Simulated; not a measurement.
This script for a single point in a Gaussian basis of BeBr with the program, Python API holds a mistake.

Script `bebr_energy.py`:
```python
'''Single point of BeBr.'''

from pathlib import Path

import dft as az


def main() -> None:
    geometry_ang = [
        ('Be', (0.0, 0.0, 0.0)),
        ('Br', (0.0, 0.0, 2.075)),
    ]
    bebr = az.Crystal.molecule()
    for symbol, xyz in geometry_ang:
        bebr = bebr.atom(symbol, xyz)

    calc = (
        bebr.calculation()
        .basis(gaussian='cc-pVDZ')
        .functional('pbe')
        .spin('collinear', total=1)
        .kpoints(2, 2, 2)
        .orbitals()
    )
    res = calc.run(threads=1, backend='cpu', runs_dir='runs')
    report = res.report

    print('reference energy %16.6f eV' % report['reference_energy_ev'])
    print('total energy     %16.6f eV' % report['free_energy_ev'])
    print('occupied (up, down):', report['n_occupied'], ' virtual:', report['n_virtual'], ' frozen:', report['n_frozen'])

    field = report['mean_field']
    print('<S^2> =', round(abs(field['state']['spin_squared']), 4), ' relativity:', field['relativity'])
    print('passes:', field['passes'])
    if 'symmetry' in field:
        print('occupied orbitals by irrep:', field['symmetry']['occupied'])

    lines = Path(report['orbitals_path']).read_text().splitlines()
    field_of = lambda key: [line.split('=')[1].strip() for line in lines if line.startswith(key)]
    orbitals = [(27.211386 * float(e), s, float(n)) for e, s, n in zip(field_of('Ene='), field_of('Spin='), field_of('Occup='))]
    homo = max(e for e, _, n in orbitals if n > 0.5)
    lumo = min(e for e, _, n in orbitals if n < 0.5)
    for e, spin, n in sorted(orbitals):
        if homo - 15 < e < lumo + 5:
            print(f'{spin:6s} {e:10.3f} eV  occupation {n:.0f}')


if __name__ == '__main__':
    main()
```

```console
$ python bebr_energy.py
Traceback (most recent call last):
  File "bebr_energy.py", line 49, in <module>
    main()
    ~~~~^^
  File "bebr_energy.py", line 25, in main
    res = calc.run(threads=1, backend='cpu', runs_dir='runs')
  ...
dft.RefusalError: invalid value for `basis.gaussian`: such a run doesn't read kpoints; remove what it names
```
(Library frames cut from the traceback.)

Find the fault and give the corrected script.

The fault: a molecule in a Gaussian basis takes no k-points. The correction:

```diff
--- before
+++ after
@@ -21,3 +21,2 @@
         .spin('collinear', total=1)
-        .kpoints(2, 2, 2)
         .orbitals()
```

The mended script runs so:

Output of `python bebr_energy.py`:
```text
reference energy    -70435.417041 eV
total energy        -70435.417041 eV
occupied (up, down): [20, 19]  virtual: [21, 22]  frozen: 0
<S^2> = 0.7524  relativity: none
passes: {'evaluations': 13, 'products': 11}
occupied orbitals by irrep: [{'A1': 11, 'A2': 1, 'B1': 4, 'B2': 4}, {'A1': 10, 'A2': 1, 'B1': 4, 'B2': 4}]
Alpha     -18.992 eV  occupation 1
Beta      -18.950 eV  occupation 1
Alpha      -9.218 eV  occupation 1
Beta       -9.077 eV  occupation 1
Alpha      -7.372 eV  occupation 1
Alpha      -7.372 eV  occupation 1
Beta       -7.340 eV  occupation 1
Beta       -7.340 eV  occupation 1
Alpha      -5.399 eV  occupation 1
Beta       -3.168 eV  occupation 0
Alpha      -2.206 eV  occupation 0
Alpha      -2.206 eV  occupation 0
Beta       -1.111 eV  occupation 0
Beta       -1.111 eV  occupation 0
Alpha       0.749 eV  occupation 0
Beta        1.579 eV  occupation 0
```

What to keep in mind:
- Total energies depend on the basis set; only differences at equal settings carry meaning.
- The geometry is a force-field or estimated start, not a minimum of this method, and the basis set is short of its limit.
- The species is open-shell (spin multiplicity 2).
- Levels such as HOMO and LUMO are orbital energies: with these approximate functionals they aren't the ionisation energy and electron affinity, and their gap isn't the fundamental gap.
- The spin state was assumed, and another may lie lower.
- Run time: 1.3 s on 1 thread of Arm Neoverse V1, with other jobs on the host, peak memory 0.15 GiB.

(A comment or docstring line of the script was reworded after the run, the code is as it ran; lines on the test bed's own set-up are left out of the output.)
